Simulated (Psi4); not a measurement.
# Si2H4ClF (SMILES F[SiH]([SiH3])Cl) at TPSS/def2-SVP

Aim: the vertical ionisation energy of Si2H4ClF at TPSS/def2-SVP, from 2 runs. 

Program for the calculation: Psi4 1.11.

4 further runs of the same task are left out: 4 set aside as unsound or not needed. Runs told in other sessions of the task aren't counted.

## Step 1: Starting point

Si2H4ClF has 8 atoms, charge 0, and is taken as a singlet. SMILES: `F[SiH]([SiH3])Cl`. The coordinates come from a PBE0-D4/def2-TZVP relaxation.

Bond lengths: F1–Si2 1.597 Å, Si2–Si3 2.339 Å, Si2–Cl4 2.049 Å, Si2–H5 1.481 Å, Si3–H6 1.487 Å, Si3–H7 1.486 Å, Si3–H8 1.485 Å. Some angles: F1–Si2–Si3 109.8°, F1–Si2–Cl4 107.9°, Si3–Si2–Cl4 109.0°, F1–Si2–H5 107.2°, Si3–Si2–H5 115.4°, Cl4–Si2–H5 107.3°, Si2–Si3–H6 110.0°, Si2–Si3–H7 108.3°, Si2–Si3–H8 109.2°, H6–Si3–H7 109.5°.

## Step 2: The energy at TPSS/def2-SVP

Input file job.in:

```
memory 1.6 GB

molecule geom {
  0 1
  F     -1.329000     1.796800     0.161200
  Si    -0.382900     0.812800    -0.667700
  Si     0.539000    -0.793000     0.761300
  Cl    -1.534100    -0.130100    -2.075900
  H      0.596600     1.655400    -1.392300
  H      1.355700    -0.131100     1.812300
  H      1.403500    -1.693800    -0.044400
  H     -0.556600    -1.574100     1.389600
  symmetry c1
}

set {
  puream true
  scf_type pk
  dft_radial_points 99
  dft_spherical_points 590
  d_convergence 1e-10
  e_convergence 1e-10
}

energy('tpss/def2-SVP')
print_variables()
```

The run is started by

```
$ psi4 job.in job.out -n 1
```

job.out:

```text
[...]
  Running in c1 symmetry.
[...]
  Nuclear repulsion =  276.204993495700592
[...]
  Multiplicity = 1
[...]
  Nalpha       = 29
  Nbeta        = 29
[...]
    Number of basis functions: 88
[...]
   @RKS iter   1: -1141.12246983141586   -2.65840e-01   4.76017e-03 DIIS/ADIIS
[...]
   @RKS iter  14: -1141.20194381772399    2.27374e-13   4.79037e-11 DIIS
[...]
    Orbital Energies [Eh]
    ---------------------
    Doubly Occupied:
       1A   -100.972499     2A    -65.741024     3A    -65.675998
       4A    -24.420297     5A     -9.248032     6A     -7.032156
       7A     -7.025754     8A     -7.025189     9A     -5.181792
      10A     -5.126237    11A     -3.563137    12A     -3.560728
      13A     -3.557290    14A     -3.504515    15A     -3.504083
      16A     -3.504006    17A     -1.100109    18A     -0.776397
      19A     -0.535125    20A     -0.487087    21A     -0.416893
      22A     -0.407417    23A     -0.395042    24A     -0.346131
      25A     -0.338432    26A     -0.332969    27A     -0.316725
      28A     -0.302245    29A     -0.267179
[...]
  @RKS Final Energy: -1141.20194381772399
   => Energetics <=
    Nuclear Repulsion Energy =            276.2049934957005917
    One-Electron Energy =               -2129.5026177050585829
    Two-Electron Energy =                 794.2808998168893595
    DFT Exchange-Correlation Energy =     -82.1852194252553403
    Empirical Dispersion Energy =           0.0000000000000000
    VV10 Nonlocal Energy =                  0.0000000000000000
    Total Energy =                      -1141.2019438177239863
[...]
 Multipole Moments:
 ------------------------------------------------------------------------------------
     Multipole            Electronic (a.u.)      Nuclear  (a.u.)        Total (a.u.)
 ------------------------------------------------------------------------------------
 L = 1.  Multiply by 2.5417464519 to convert [e a0] to [Debye]
 Dipole X            :         -5.9830960            6.5030866            0.5199907
 Dipole Y            :          3.5390678           -3.6919599           -0.1528921
 Dipole Z            :         -4.3387010            4.5109509            0.1722499
 Magnitude           :                                                    0.5687146
[...]
```

It took 28 s on 1 thread of Intel Xeon 6975P-C (Granite Rapids), shared host; peak memory 1 GiB.

## Step 3: The doublet cation, same level

Input file calc.in:

```
memory 1600 mb

molecule {
  1 2
  F     -1.329000     1.796800     0.161200
  Si    -0.382900     0.812800    -0.667700
  Si     0.539000    -0.793000     0.761300
  Cl    -1.534100    -0.130100    -2.075900
  H      0.596600     1.655400    -1.392300
  H      1.355700    -0.131100     1.812300
  H      1.403500    -1.693800    -0.044400
  H     -0.556600    -1.574100     1.389600
  symmetry c1
}

set {
  reference            uks
  puream               true
  scf_type             pk
  dft_radial_points    99
  dft_spherical_points 590
  d_convergence        1e-10
  e_convergence        1e-10
  maxiter              100
}

e, wfn = energy('tpss/def2-SVP', return_wfn=True)
```

The run is started by

```
$ psi4 -i calc.in -o calc.out -n 1
```

calc.out:

```text
[...]
  Running in c1 symmetry.
[...]
  Nuclear repulsion =  276.204993495700592
[...]
  Multiplicity = 2
[...]
  Nalpha       = 29
  Nbeta        = 28
[...]
    Number of basis functions: 88
[...]
   @UKS iter   1: -1140.70963898790751    1.46991e-01   4.79343e-03 DIIS/ADIIS
[...]
   @UKS iter  19: -1140.82777211286361    6.82121e-13   9.42498e-11 DIIS
[...]
   @S^2 Observed:                7.533209334E-01
[...]
    Orbital Energies [Eh]
    ---------------------
    Alpha Occupied:
       1A   -101.222139     2A    -65.983507     3A    -65.904694
       4A    -24.642277     5A     -9.496042     6A     -7.280385
       7A     -7.276917     8A     -7.271494     9A     -5.424832
      10A     -5.354861    11A     -3.804947    12A     -3.804380
      13A     -3.801352    14A     -3.738089    15A     -3.730455
      16A     -3.730378    17A     -1.317689    18A     -1.016155
      19A     -0.769654    20A     -0.703882    21A     -0.640243
      22A     -0.628118    23A     -0.614286    24A     -0.571055
      25A     -0.555127    26A     -0.539607    27A     -0.538411
      28A     -0.525908    29A     -0.514330
    Alpha Virtual:
[...]
  @UKS Final Energy: -1140.82777211286361
   => Energetics <=
    Nuclear Repulsion Energy =            276.2049934957005917
    One-Electron Energy =               -2116.1696878594143527
    Two-Electron Energy =                 780.9618416552599456
    DFT Exchange-Correlation Energy =     -81.8249194044098687
    Empirical Dispersion Energy =           0.0000000000000000
    VV10 Nonlocal Energy =                  0.0000000000000000
    Total Energy =                      -1140.8277721128636131
  UHF NO Occupations:
  HONO-2 :   27  A 1.9994794
  HONO-1 :   28  A 1.9991423
[...]
 Multipole Moments:
 ------------------------------------------------------------------------------------
     Multipole            Electronic (a.u.)      Nuclear  (a.u.)        Total (a.u.)
 ------------------------------------------------------------------------------------
 L = 1.  Multiply by 2.5417464519 to convert [e a0] to [Debye]
 Dipole X            :         -5.2023145            6.5030866            1.3007721
 Dipole Y            :          3.1637267           -3.6919599           -0.5282333
 Dipole Z            :         -4.1054618            4.5109509            0.4054890
 Magnitude           :                                                    1.4613213
[...]
```

Wall time 54 s (1 thread of Intel Xeon 6975P-C (Granite Rapids), shared host); peak memory 1 GiB.

## Step 4: What came out

Level: TPSS/def2-SVP.

| quantity | value |
| --- | --- |
| singlet Si2H4ClF: total energy | -1141.20194 Eh |
| singlet Si2H4ClF: dipole moment | 1.45 D |
| singlet Si2H4ClF: HOMO energy | -7.27 eV |
| singlet Si2H4ClF: LUMO energy | -0.96 eV |
| singlet Si2H4ClF: HOMO–LUMO gap | 6.31 eV |
| doublet cation: total energy | -1140.82777 Eh |
| doublet cation: HOMO energy (highest over α and β) | -14.00 eV |
| doublet cation: LUMO energy (lowest over α and β) | -13.07 eV |
| doublet cation: ⟨S²⟩ | 0.753 |
| vertical ionisation energy (to the doublet cation) | 10.182 eV |

In words: The vertical ionisation energy comes to 10.18 eV (235 kcal/mol). The negative HOMO energy of the first species, 7.27 eV, lies 2.91 eV below that difference.
